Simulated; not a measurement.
# Li3Ru2: one candidate of a structure search, part 2 of 4

The task: take a trial cell of Li3Ru2 to zero force and stress.

DFT PBE, scalar-relativistic, plane waves, PAW.

### Step 3. Rough relaxation on the coarse mesh

File input.yaml:

```yaml
crystal:
  lattice:
    - [4.14284896, 0.0, 0.0]
    - [0.0, 4.14284896, 0.0]
    - [0.0, 0.0, 4.2306127]
  atoms:
    - { symbol: Li, position: [0.0, 0.0, 0.25528512] }
    - { symbol: Li, position: [0.0, 0.0, 0.74471488] }
    - { symbol: Li, position: [0.5, 0.5, 0.0] }
    - { symbol: Ru, position: [0.0, 0.5, 0.0] }
    - { symbol: Ru, position: [0.5, 0.0, 0.0] }
basis:
  ecutwfc: 420
kpoints:
  mp_grid: { grid: [4, 4, 4] }
hamiltonian:
  xc: pbe
scf:
  occupations: { method: gaussian, width: 0.1 }
  lower_state_search: "off"
output:
  forces: true
  stress: true
  eigenvalues: true
relax:
  adjacent_minimum: "off"
  f_tol: 0.04
  max_steps: 70
  cell: { stress_tol: 0.4 }
```

Launch:

```console
$ dft run input.yaml --threads 1 --pin off --max-ram 2048MiB --backend cpu --events-out ev --progress --plain --runs-dir out
```

The log of the run:

```text
Warning: RAYON_NUM_THREADS=1 ignored (pool sized by the plan → 1); use --threads N
Engine: dft, aarch64-unknown-linux-gnu
Pseudopotentials: kind: paw
Pseudopotential: Li, paw, valence charge 3, recommended cutoff 420 eV (normal), Li.paw
Pseudopotential: Ru, paw, valence charge 16, recommended cutoff 420 eV (normal), Ru.paw
Functional definition: PBE
  parameter kappa = 0.804
  parameter beta = 0.06672455060314922
  exchange = pbe_x(kappa = kappa, mu = beta*pi^2/3)
  correlation = pbe_c(beta = beta)
Crystal: 5 atoms, lattice volume = 72.611 Å³
Basis set: ecut = 420 eV, 1383 PW (Γ), exchange–correlation on 60×60×60 points (8 copies of the dense FFT grid, shifted against one another)
Bands: 26, of which v1, the nominal top of the filled ones, is band 21 counted from 1 (20 counted from 0)
Symmetry: 16 space group operations
Space group: P4/mmm (ITA 123), of the structure as read, at distance tolerance 4.2e-5 Å
k-points: 18 of 64
Non-local potential: Li, projectors of the file, l = 0: 3, l = 1: 2, l = 2: 1
Non-local potential: Ru, projectors of the file, l = 0: 3, l = 1: 2, l = 2: 2, l = 3: 1
PAW form: soft (Blöchl's): semilocal exchange-correlation on the pseudo side does not see the compensation charge
PAW one-centre angular grid: Li, 110 points (default); XC on 64 Gauss nodes
PAW one-centre angular grid: Ru, 590 points (default); XC on 64 Gauss nodes
Initial density: superposition of atomic densities (neutral atoms: chi_scale 0, normalization atom), corrected by the library's trained network
Initial wavefunctions: pseudopotential atomic-orbital guess
Functional: x = pbe(κ = 0.804, μ = 0.2195149727645171), c = pbe(β = 0.06672455060314922)
SCF iter   1: F=—  HF=-12363.746821 eV  |F-HF|=—  |Δ(HF+E_count)|=         —  Δρ=2.25e-2  dr2=1.95e-1  ethr=1.77e-3  ⟨swp⟩=5.8  Hψ=1928  notcnv=0
preconditioner: auto → LDOS  [metal: Δε(μ)=0.011 eV  Ē_g=4.105 eV  σ=0.100 eV  W_gap=0.06  n_scr=18 (ndim 8)  ℏωp=19.0 eV  f_vac=0.027  D(μ)=8.52/eV (n_scr^D=122)  β→1.0]
SCF iter   2: F=—  HF=-12363.761174 eV  |F-HF|=—  |Δ(HF+E_count)|=   1.44e-2  Δρ=2.46e-2  dr2=2.19e-1  ethr=4.76e-4  ⟨swp⟩=2.0  Hψ=911  notcnv=0  defer=7
SCF iter   3: F=—  HF=-12363.713033 eV  |F-HF|=—  |Δ(HF+E_count)|=   4.81e-2  Δρ=2.81e-3  dr2=3.55e-3  ethr=4.76e-4  ⟨swp⟩=2.9  Hψ=809  notcnv=0  defer=7
SCF iter   4: F=—  HF=-12363.713512 eV  |F-HF|=—  |Δ(HF+E_count)|=   4.79e-4  Δρ=1.65e-3  dr2=1.37e-3  ethr=8.66e-6  ⟨swp⟩=2.6  Hψ=738  notcnv=0  defer=7
SCF iter   5: F=—  HF=-12363.713404 eV  |F-HF|=—  |Δ(HF+E_count)|=   1.08e-4  Δρ=7.30e-4  dr2=2.31e-4  ethr=3.35e-6  ⟨swp⟩=1.6  Hψ=491  notcnv=0  defer=7
SCF iter   6: F=—  HF=-12363.713444 eV  |F-HF|=—  |Δ(HF+E_count)|=   3.95e-5  Δρ=2.00e-4  dr2=1.90e-5  ethr=5.63e-7  ⟨swp⟩=2.2  Hψ=592  notcnv=0  defer=7
SCF iter   7: F=—  HF=-12363.713558 eV  |F-HF|=—  |Δ(HF+E_count)|=   1.14e-4  Δρ=2.88e-5  dr2=4.50e-7  ethr=4.63e-8  ⟨swp⟩=2.0  Hψ=604  notcnv=0  defer=7
SCF iter   8: F=-12363.713559 eV  HF=-12363.713559 eV  |F-HF|=1.20e-8  |Δ(HF+E_count)|=   5.54e-7  Δρ=7.55e-6  dr2=3.04e-8  ethr=2.44e-10  ⟨swp⟩=7.3  Hψ=2109  notcnv=0
SCF 1 converged in 8 iterations: F = -12363.713559 eV  dr2 = 3.04e-8
relax step   1: F+E_penalty+E_count = -12363.71355867 eV  Δ(F+E_penalty+E_count) = +0.000e0 eV  max|allowed force component| = 1.618e0 eV/Å  Δτ_max = 0.0000 Å  P = +14.964 GPa  Ω = 72.611 Å³  (8 SCF iters, dr2 threshold 1.00e-7 eV, accepted)
Crystal: 5 atoms, lattice volume = 79.608 Å³
Basis set: ecut = 420 eV, 1559 PW (Γ), exchange–correlation on 60×60×60 points (8 copies of the dense FFT grid, shifted against one another)
Initial density: handed on by an earlier stage of this run
Initial wavefunctions: those handed on with the density
iter 1 solved again at ethr=3.10e-4 eV; its pass at ethr=3.10e-3 eV (dr2=1.27e-1 eV) is discarded
SCF iter   1: F=—  HF=-12364.311842 eV  |F-HF|=—  |Δ(HF+E_count)|=         —  Δρ=1.21e-2  dr2=1.30e-1  ethr=3.10e-4  ⟨swp⟩=1.8  Hψ=2302  notcnv=0
preconditioner: auto → LDOS  [metal: Δε(μ)=0.056 eV  Ē_g=3.691 eV  σ=0.100 eV  W_gap=0.29  n_scr=18 (ndim 8)  ℏωp=18.1 eV  f_vac=0.032  D(μ)=9.59/eV (n_scr^D=146)  β→1.0]
SCF iter   2: F=—  HF=-12364.328788 eV  |F-HF|=—  |Δ(HF+E_count)|=   1.69e-2  Δρ=2.38e-2  dr2=2.36e-1  ethr=3.10e-4  ⟨swp⟩=2.0  Hψ=846  notcnv=0
SCF iter   3: F=—  HF=-12364.282898 eV  |F-HF|=—  |Δ(HF+E_count)|=   4.59e-2  Δρ=8.09e-3  dr2=2.51e-2  ethr=3.10e-4  ⟨swp⟩=1.1  Hψ=598  notcnv=0  defer=1
SCF iter   4: F=—  HF=-12364.279456 eV  |F-HF|=—  |Δ(HF+E_count)|=   3.44e-3  Δρ=1.43e-3  dr2=7.39e-4  ethr=6.12e-5  ⟨swp⟩=1.9  Hψ=746  notcnv=0  defer=1
SCF iter   5: F=—  HF=-12364.279399 eV  |F-HF|=—  |Δ(HF+E_count)|=   5.71e-5  Δρ=5.13e-4  dr2=1.07e-4  ethr=1.80e-6  ⟨swp⟩=1.2  Hψ=488  notcnv=0  defer=1
SCF iter   6: F=—  HF=-12364.279591 eV  |F-HF|=—  |Δ(HF+E_count)|=   1.93e-4  Δρ=3.14e-4  dr2=3.42e-5  ethr=2.61e-7  ⟨swp⟩=2.4  Hψ=737  notcnv=0  defer=1
SCF iter   7: F=—  HF=-12364.279586 eV  |F-HF|=—  |Δ(HF+E_count)|=   4.90e-6  Δρ=6.10e-5  dr2=2.38e-6  ethr=8.34e-8  ⟨swp⟩=1.4  Hψ=623  notcnv=0  defer=1
SCF iter   8: F=-12364.279587 eV  HF=-12364.279587 eV  |F-HF|=6.88e-8  |Δ(HF+E_count)|=   8.58e-7  Δρ=1.61e-5  dr2=1.70e-7  ethr=1.22e-9  ⟨swp⟩=6.4  Hψ=1933  notcnv=0
SCF 2 converged in 8 iterations: F = -12364.279587 eV  dr2 = 1.70e-7
relax step   2: F+E_penalty+E_count = -12364.27958726 eV  Δ(F+E_penalty+E_count) = -5.660e-1 eV  max|allowed force component| = 6.896e-1 eV/Å  Δτ_max = 0.0409 Å  P = +6.535 GPa  Ω = 79.608 Å³  energy of the carried Pulay correction = -1.227e-3 eV  (8 SCF iters, dr2 threshold 5.00e-7 eV, accepted)
Crystal: 5 atoms, lattice volume = 87.114 Å³
Basis set: ecut = 420 eV, 1719 PW (Γ), exchange–correlation on 60×60×60 points (8 copies of the dense FFT grid, shifted against one another)
iter 1 solved again at ethr=4.20e-4 eV; its pass at ethr=3.10e-3 eV (dr2=1.72e-1 eV) is discarded
SCF iter   1: F=—  HF=-12364.526084 eV  |F-HF|=—  |Δ(HF+E_count)|=         —  Δρ=1.43e-2  dr2=1.70e-1  ethr=4.20e-4  ⟨swp⟩=1.0  Hψ=2315  notcnv=0
preconditioner: auto → LDOS  [metal: Δε(μ)=0.007 eV  Ē_g=3.443 eV  σ=0.100 eV  W_gap=0.04  n_scr=18 (ndim 8)  ℏωp=17.3 eV  f_vac=0.044  D(μ)=9.60/eV (n_scr^D=130)  β→1.0]
SCF iter   2: F=—  HF=-12364.552170 eV  |F-HF|=—  |Δ(HF+E_count)|=   2.61e-2  Δρ=2.77e-2  dr2=3.50e-1  ethr=4.14e-4  ⟨swp⟩=2.2  Hψ=840  notcnv=0
SCF iter   3: F=—  HF=-12364.491186 eV  |F-HF|=—  |Δ(HF+E_count)|=   6.10e-2  Δρ=9.89e-3  dr2=4.19e-2  ethr=4.14e-4  ⟨swp⟩=1.1  Hψ=606  notcnv=0  defer=1
SCF iter   4: F=—  HF=-12364.485625 eV  |F-HF|=—  |Δ(HF+E_count)|=   5.56e-3  Δρ=1.84e-3  dr2=9.34e-4  ethr=1.02e-4  ⟨swp⟩=1.1  Hψ=482  notcnv=0  defer=1
SCF iter   5: F=—  HF=-12364.485684 eV  |F-HF|=—  |Δ(HF+E_count)|=   5.92e-5  Δρ=8.16e-4  dr2=2.24e-4  ethr=2.28e-6  ⟨swp⟩=2.3  Hψ=751  notcnv=0  defer=1
SCF iter   6: F=—  HF=-12364.485885 eV  |F-HF|=—  |Δ(HF+E_count)|=   2.01e-4  Δρ=5.13e-4  dr2=1.01e-4  ethr=5.48e-7  ⟨swp⟩=2.4  Hψ=724  notcnv=0  defer=1
SCF iter   7: F=—  HF=-12364.485866 eV  |F-HF|=—  |Δ(HF+E_count)|=   1.87e-5  Δρ=7.21e-5  dr2=3.50e-6  ethr=2.45e-7  ⟨swp⟩=1.1  Hψ=466  notcnv=0  defer=1
SCF iter   8: F=—  HF=-12364.485868 eV  |F-HF|=—  |Δ(HF+E_count)|=   1.66e-6  Δρ=2.92e-5  dr2=5.87e-7  ethr=8.55e-9  ⟨swp⟩=2.0  Hψ=624  notcnv=0  defer=1
SCF iter   9: F=-12364.485868 eV  HF=-12364.485868 eV  |F-HF|=5.24e-9  |Δ(HF+E_count)|=   2.09e-8  Δρ=6.42e-6  dr2=2.57e-8  ethr=1.22e-9  ⟨swp⟩=4.9  Hψ=1574  notcnv=0
SCF 3 converged in 9 iterations: F = -12364.485868 eV  dr2 = 2.57e-8
relax step   3: F+E_penalty+E_count = -12364.48586781 eV  Δ(F+E_penalty+E_count) = -2.063e-1 eV  max|allowed force component| = 1.794e-2 eV/Å  Δτ_max = 0.0391 Å  P = +1.466 GPa  Ω = 87.114 Å³  energy of the carried Pulay correction = -2.425e-3 eV  (9 SCF iters, dr2 threshold 5.00e-7 eV, accepted)
[... from here on, the SCF cycles and remarks between the steps are left out ...]
relax step   4: F+E_penalty+E_count = -12364.56360166 eV  Δ(F+E_penalty+E_count) = -7.773e-2 eV  max|allowed force component| = 1.505e-1 eV/Å  Δτ_max = 0.0080 Å  P = -0.070 GPa  Ω = 91.656 Å³  energy of the carried Pulay correction = -3.097e-3 eV  (8 SCF iters, dr2 threshold 5.00e-7 eV, accepted)
relax step   5: F+E_penalty+E_count = -12364.63447568 eV  Δ(F+E_penalty+E_count) = -7.087e-2 eV  max|allowed force component| = 6.628e-2 eV/Å  Δτ_max = 0.0086 Å  P = -0.689 GPa  Ω = 94.592 Å³  energy of the carried Pulay correction = -3.512e-3 eV  (7 SCF iters, dr2 threshold 5.00e-7 eV, accepted)
relax step   6: F+E_penalty+E_count = -12364.68195135 eV  Δ(F+E_penalty+E_count) = -4.748e-2 eV  max|allowed force component| = 3.356e-2 eV/Å  Δτ_max = 0.0113 Å  P = -0.235 GPa  Ω = 94.522 Å³  energy of the carried Pulay correction = -3.503e-3 eV  (7 SCF iters, dr2 threshold 5.00e-7 eV, accepted)
relax step   7: F+E_penalty+E_count = -12364.78554057 eV  Δ(F+E_penalty+E_count) = -1.036e-1 eV  max|allowed force component| = 3.225e-2 eV/Å  Δτ_max = 0.0000 Å  P = +1.451 GPa  Ω = 94.522 Å³  stress off target by 3.92e0 GPa  SCF on the basis re-selected at this cell (its energy is not comparable with the rows above)  (8 SCF iters)
relax step   8: F+E_penalty+E_count = -12364.87204312 eV  Δ(F+E_penalty+E_count) = -8.650e-2 eV  max|allowed force component| = 5.013e-2 eV/Å  Δτ_max = 0.0023 Å  P = +1.158 GPa  Ω = 97.469 Å³  energy of the carried Pulay correction = -3.986e-4 eV  (7 SCF iters, dr2 threshold 5.00e-7 eV, accepted)
relax step   9: F+E_penalty+E_count = -12364.94293956 eV  Δ(F+E_penalty+E_count) = -7.090e-2 eV  max|allowed force component| = 1.387e-2 eV/Å  Δτ_max = 0.0137 Å  P = +0.895 GPa  Ω = 100.611 Å³  energy of the carried Pulay correction = -1.060e-3 eV  (7 SCF iters, dr2 threshold 5.00e-7 eV, accepted)
relax step  10: F+E_penalty+E_count = -12364.99326486 eV  Δ(F+E_penalty+E_count) = -5.033e-2 eV  max|allowed force component| = 1.058e-1 eV/Å  Δτ_max = 0.0040 Å  P = +0.343 GPa  Ω = 103.641 Å³  energy of the carried Pulay correction = -1.903e-3 eV  (7 SCF iters, dr2 threshold 5.00e-7 eV, accepted)
relax step  11: F+E_penalty+E_count = -12364.96550738 eV  Δ(F+E_penalty+E_count) = +2.776e-2 eV  max|allowed force component| = 5.185e-1 eV/Å  Δτ_max = 0.1061 Å  P = +2.114 GPa  Ω = 105.374 Å³  energy of the carried Pulay correction = -2.339e-3 eV  (8 SCF iters, dr2 threshold 5.00e-7 eV, rejected (line search))
relax step  12: F+E_penalty+E_count = -12365.01500719 eV  Δ(F+E_penalty+E_count) = -2.174e-2 eV  max|allowed force component| = 2.525e-2 eV/Å  Δτ_max = 0.0169 Å  P = +0.358 GPa  Ω = 105.027 Å³  energy of the carried Pulay correction = -2.277e-3 eV  (10 SCF iters, accepted)
relax step  13: F+E_penalty+E_count = -12365.02958926 eV  Δ(F+E_penalty+E_count) = -1.458e-2 eV  max|allowed force component| = 1.809e-2 eV/Å  Δτ_max = 0.0067 Å  P = +0.184 GPa  Ω = 106.439 Å³  energy of the carried Pulay correction = -2.648e-3 eV  (6 SCF iters, dr2 threshold 5.00e-7 eV, accepted)
relax step  14: F+E_penalty+E_count = -12365.03631636 eV  Δ(F+E_penalty+E_count) = -6.727e-3 eV  max|allowed force component| = 6.666e-3 eV/Å  Δτ_max = 0.0115 Å  P = -0.026 GPa  Ω = 108.306 Å³  energy of the carried Pulay correction = -3.118e-3 eV  (7 SCF iters, dr2 threshold 5.00e-7 eV, accepted)
relax step  15: F+E_penalty+E_count = -12365.07966442 eV  Δ(F+E_penalty+E_count) = -4.335e-2 eV  max|allowed force component| = 6.150e-3 eV/Å  Δτ_max = 0.0000 Å  P = +0.629 GPa  Ω = 108.306 Å³  stress off target by 1.53e0 GPa  SCF on the basis re-selected at this cell (its energy is not comparable with the rows above)  (8 SCF iters)
relax step  16: F+E_penalty+E_count = -12365.10120382 eV  Δ(F+E_penalty+E_count) = -2.154e-2 eV  max|allowed force component| = 1.084e-2 eV/Å  Δτ_max = 0.0135 Å  P = +0.496 GPa  Ω = 110.661 Å³  energy of the carried Pulay correction = -2.716e-4 eV  (7 SCF iters, dr2 threshold 5.00e-7 eV, accepted)
relax step  17: F+E_penalty+E_count = -12365.12300293 eV  Δ(F+E_penalty+E_count) = -2.180e-2 eV  max|allowed force component| = 2.108e-2 eV/Å  Δτ_max = 0.0206 Å  P = +0.319 GPa  Ω = 114.064 Å³  energy of the carried Pulay correction = -8.409e-4 eV  (8 SCF iters, dr2 threshold 5.00e-7 eV, accepted)
relax step  18: F+E_penalty+E_count = -12365.13637959 eV  Δ(F+E_penalty+E_count) = -1.338e-2 eV  max|allowed force component| = 1.652e-2 eV/Å  Δτ_max = 0.0262 Å  P = +0.169 GPa  Ω = 117.672 Å³  energy of the carried Pulay correction = -1.711e-3 eV  (8 SCF iters, dr2 threshold 5.00e-7 eV, accepted)
relax step  19: F+E_penalty+E_count = -12365.13683820 eV  Δ(F+E_penalty+E_count) = -4.586e-4 eV  max|allowed force component| = 1.052e-1 eV/Å  Δτ_max = 0.0498 Å  P = +0.290 GPa  Ω = 121.400 Å³  energy of the carried Pulay correction = -2.628e-3 eV  (10 SCF iters, accepted)
relax step  20: F+E_penalty+E_count = -12365.13998639 eV  Δ(F+E_penalty+E_count) = -3.148e-3 eV  max|allowed force component| = 7.458e-3 eV/Å  Δτ_max = 0.0185 Å  P = -0.107 GPa  Ω = 121.854 Å³  energy of the carried Pulay correction = -2.739e-3 eV  (7 SCF iters, dr2 threshold 5.00e-7 eV, accepted)
Basis set: ecut = 420 eV, 2327 PW (Γ), exchange–correlation on 60×60×96 points (8 copies of the dense FFT grid, shifted against one another)
iter 1 solved again at ethr=1.03e-6 eV; its pass at ethr=3.10e-3 eV (dr2=4.21e-4 eV) is discarded
SCF iter   1: F=—  HF=-12365.130967 eV  |F-HF|=—  |Δ(HF+E_count)|=         —  Δρ=7.22e-4  dr2=2.50e-4  ethr=1.03e-6  ⟨swp⟩=3.0  Hψ=2941  notcnv=0
preconditioner: auto → LDOS  [metal: Δε(μ)=0.013 eV  Ē_g=3.343 eV  σ=0.100 eV  W_gap=0.08  n_scr=20 (ndim 8)  ℏωp=14.7 eV  f_vac=0.320  D(μ)=12.52/eV (n_scr^D=152)  β→1.0]
SCF iter   2: F=—  HF=-12365.148463 eV  |F-HF|=—  |Δ(HF+E_count)|=   1.75e-2  Δρ=3.01e-4  dr2=2.82e-4  ethr=6.11e-7  ⟨swp⟩=2.1  Hψ=856  notcnv=0
SCF iter   3: F=—  HF=-12365.148214 eV  |F-HF|=—  |Δ(HF+E_count)|=   2.49e-4  Δρ=1.26e-4  dr2=3.55e-5  ethr=6.11e-7  ⟨swp⟩=1.6  Hψ=485  notcnv=0
SCF iter   4: F=—  HF=-12365.148513 eV  |F-HF|=—  |Δ(HF+E_count)|=   2.99e-4  Δρ=1.07e-4  dr2=1.66e-5  ethr=8.65e-8  ⟨swp⟩=1.9  Hψ=519  notcnv=0
SCF iter   5: F=—  HF=-12365.148546 eV  |F-HF|=—  |Δ(HF+E_count)|=   3.32e-5  Δρ=1.36e-5  dr2=2.38e-7  ethr=4.06e-8  ⟨swp⟩=2.0  Hψ=593  notcnv=0
SCF iter   6: F=—  HF=-12365.148550 eV  |F-HF|=—  |Δ(HF+E_count)|=   4.08e-6  Δρ=1.22e-5  dr2=9.44e-8  ethr=5.81e-10  ⟨swp⟩=2.0  Hψ=641  notcnv=0
SCF iter   7: F=—  HF=-12365.148550 eV  |F-HF|=—  |Δ(HF+E_count)|=   1.09e-7  Δρ=2.46e-6  dr2=2.36e-8  ethr=2.30e-10  ⟨swp⟩=1.1  Hψ=470  notcnv=0
SCF iter   8: F=-12365.148550 eV  HF=-12365.148550 eV  |F-HF|=1.78e-9  |Δ(HF+E_count)|=   3.71e-8  Δρ=9.37e-7  dr2=2.87e-9  ethr=7.80e-12  ⟨swp⟩=3.0  Hψ=1612  notcnv=0
the search or the solves at the SCF's close seem to have found levels that the self-consistency loop had missed (the run counts 1). By its estimate they hold under 1e-12 electrons; where the run keeps them, the occupations were computed again with them
SCF 21 converged in 8 iterations: F = -12365.148550 eV  dr2 = 2.87e-9
relax step  21: F+E_penalty+E_count = -12365.14855011 eV  Δ(F+E_penalty+E_count) = -8.564e-3 eV  max|allowed force component| = 7.594e-3 eV/Å  Δτ_max = 0.0000 Å  P = +0.020 GPa  Ω = 121.854 Å³  stress off target by 2.69e-1 GPa  SCF on the basis re-selected at this cell (its energy is not comparable with the rows above)  (8 SCF iters)
basis re-selected at this cell: Δ(F+E_penalty+E_count) = -8.564e-3 eV, ΔP = +0.127 GPa vs the last step (what re-selecting the basis moved, of the pressure what is left beyond the Pulay correction that the steps carried, after the strain that the cell walked since its last selection, with what the two solves' SCF thresholds leave and, on support functions, any second-order correction that the steps lacked; it is no measure of the basis error at this ecutwfc). The dense FFT grid was sized anew with the basis: this SCF ran on 30×30×48 points, the steps before it on 30×30×45, so part of this shift can come from that change (see relax.cell in the input reference). This SCF's stress stands 2.69e-1 GPa from its target on what of the cell is left free (relax.cell.stress_tol is 4.00e-1 GPa) and its largest allowed force component is 7.59e-3 eV/Å (relax.f_tol is 4.00e-2 eV/Å): within both
SCF converged after 8 iterations
Free energy (F): -12365.148550 eV
Harris-Foulkes:  -12365.148550 eV  (|F-HF|=1.78e-9)
Internal energy: -12365.085924 eV  (E = F + TS)
E sigma→0 (E₀):  -12365.117237 eV
Entropy (-TS):   -0.062626 eV (-12.525 meV/atom)
Fermi energy:    4.088240 eV
--- Per-component energies (eV) ---
  E_band       = -917.315630
  E_kinetic    = 1099.470309
  E_local      = -7875.241513  (includes V_loc(G=0)·N_el)
  E_nonlocal   = 596.144668
  E_hartree    = 3131.553909
  E_xc         = -408.456354
  E_vxc        = -513.117519  (∫ρ·V_xc dr)
  E_paw        = -6988.620895  (= ΣΔE_a)
  E_vpaw       = -487.684455  (= ΣTr[D̂ρ^β])
  E_aug_tail   = -0.000300  (compensation charges beyond the density's cutoff)
  E_ewald      = -1919.935747
  E_smearing   = -0.062626  (= −TS)
  E_closure    = 0.000000  (closes the sum)
  Σ components = -12365.148550   (vs F -12365.148550, Δ=0.00e0)
--- Forces (eV/Å), atoms counted from 1 ---
  atom   1  Li     0.00000000     0.00000000    -0.00759421
  atom   2  Li     0.00000000     0.00000000     0.00759421
  atom   3  Li    -0.00000000    -0.00000000     0.00000000
  atom   4  Ru     0.00000000     0.00000000     0.00000000
  atom   5  Ru     0.00000000     0.00000000     0.00000000
  max |Σ_I F_I| component: 4.73e-29 eV/Å
--- Stress (GPa, compression-positive) ---
       -0.104847       0.000000       0.000000
        0.000000      -0.104847       0.000000
        0.000000       0.000000       0.269178
  P = ⅓ Tr σ = 0.0198 GPa (0.198 kbar)
--- Band table (eV; the first three rows and the last of 18) ---
  k-point 0: bands = ["-67.4751", "-67.4401", "-41.8468", "-41.8463", "-40.8324", "-37.6613", "-37.6613", "-37.4653", "-37.4653", "-37.3923", "-37.3522", "0.1006", "1.4153", "1.8366", "2.5630", "2.5813", "2.5813", "4.1796", "4.2519", "4.3432", "4.3432", "4.7929", "5.8013", "5.9633", "7.2042", "7.2042"]
  k-point 1: bands = ["-67.4751", "-67.4401", "-41.8468", "-41.8463", "-40.8324", "-37.6613", "-37.6613", "-37.4653", "-37.4653", "-37.3923", "-37.3522", "0.1191", "1.4154", "1.8684", "2.5772", "2.5772", "2.6406", "3.6981", "4.1868", "4.3428", "4.3428", "4.7933", "5.9633", "6.5505", "7.2521", "7.2521"]
  k-point 2: bands = ["-67.4751", "-67.4401", "-41.8467", "-41.8464", "-40.8324", "-37.6613", "-37.6613", "-37.4653", "-37.4653", "-37.3923", "-37.3522", "0.1379", "1.4154", "1.9026", "2.5732", "2.5732", "2.8373", "3.1802", "4.1940", "4.3425", "4.3425", "4.7938", "5.9633", "7.2777", "7.3020", "7.3020"]
  k-point 17: bands = ["-67.4568", "-67.4568", "-41.8477", "-41.8458", "-40.9820", "-37.6711", "-37.4919", "-37.4489", "-37.4430", "-37.3726", "-37.3726", "1.0247", "1.0247", "1.7744", "2.1422", "3.1683", "3.1683", "3.6246", "3.6246", "4.5917", "4.5967", "4.7201", "6.3960", "6.3960", "6.4132", "7.4043"]
--- Relaxed structure (18 steps of the walk, 17 accepted, 3 SCFs on fresh bases) ---
  F+E_penalty+E_count = -12365.14855011 eV   max|allowed force component| = 7.594e-3 eV/Å   (the final SCF, on the basis selected at the relaxed cell)
  cell:  # Å, volume = 121.8535 Å³
    - [4.189040459251284, 3.7055055997699503e-34, 0.0]
    - [-1.1953243870225647e-35, 4.189040459251284, 0.0]
    - [0.0, 0.0, 6.943988418658192]
  atoms:
    - { symbol: Li, position: [-1.94237448810807e-34, -7.744528781730878e-35, 0.24395823370929018] }
    - { symbol: Li, position: [-3.932644385470646e-34, 2.860558992536859e-35, 0.7560417662907097] }
    - { symbol: Li, position: [0.49999999999999994, 0.49999999999999994, 4.100407196283429e-20] }
    - { symbol: Ru, position: [2.858743052849484e-34, 0.49999999999999994, 4.100407196283429e-20] }
    - { symbol: Ru, position: [0.49999999999999994, 3.4484694663243896e-35, 4.100407196283429e-20] }
```

It took 61 s on 1 thread of Arm Neoverse V1, shared host; peak memory 0.38 GiB.

The steps of the relaxation:

```csv
step,energy from step 1 (eV/cell),largest force component (eV/Å),pressure (GPa),volume (Å³)
1,0.0000,1.6178,14.96,72.61
2,-0.5660,0.6896,6.53,79.61
3,-0.7723,0.0179,1.47,87.11
4,-0.8500,0.1505,-0.07,91.66
5,-0.9209,0.0663,-0.69,94.59
6,-0.9684,0.0336,-0.24,94.52
7,-1.0720,0.0323,1.45,94.52
8,-1.1585,0.0501,1.16,97.47
9,-1.2294,0.0139,0.89,100.61
10,-1.2797,0.1058,0.34,103.64
11,-1.2519,0.5185,2.11,105.37
12,-1.3014,0.0253,0.36,105.03
13,-1.3160,0.0181,0.18,106.44
14,-1.3228,0.0067,-0.03,108.31
15,-1.3661,0.0062,0.63,108.31
16,-1.3876,0.0108,0.50,110.66
17,-1.4094,0.0211,0.32,114.06
18,-1.4228,0.0165,0.17,117.67
19,-1.4233,0.1052,0.29,121.40
20,-1.4264,0.0075,-0.11,121.85
21,-1.4350,0.0076,0.02,121.85
```

Step 1 is the start. Steps 7, 15, 21 each repeat the geometry before them on a plane-wave basis chosen anew, so the energy can jump there without any move. Step 11 was tried and not accepted.

|  | before | after | change |
| --- | --- | --- | --- |
| a (Å) | 4.143 | 4.189 | +1.1 % |
| b (Å) | 4.143 | 4.189 | +1.1 % |
| c (Å) | 4.231 | 6.944 | +64.1 % |
| volume (Å³/atom) | 14.52 | 24.37 | +67.8 % |
| shortest distance (Å) | 2.071 | 2.095 | +1.2 % |
| space group (0.01 Å) | P4/mmm | P4/mmm | same |

Forces and stress were held to the start's 16 operations: a distortion of lower symmetry was not tested.

(Continued in part 3 of 4.)
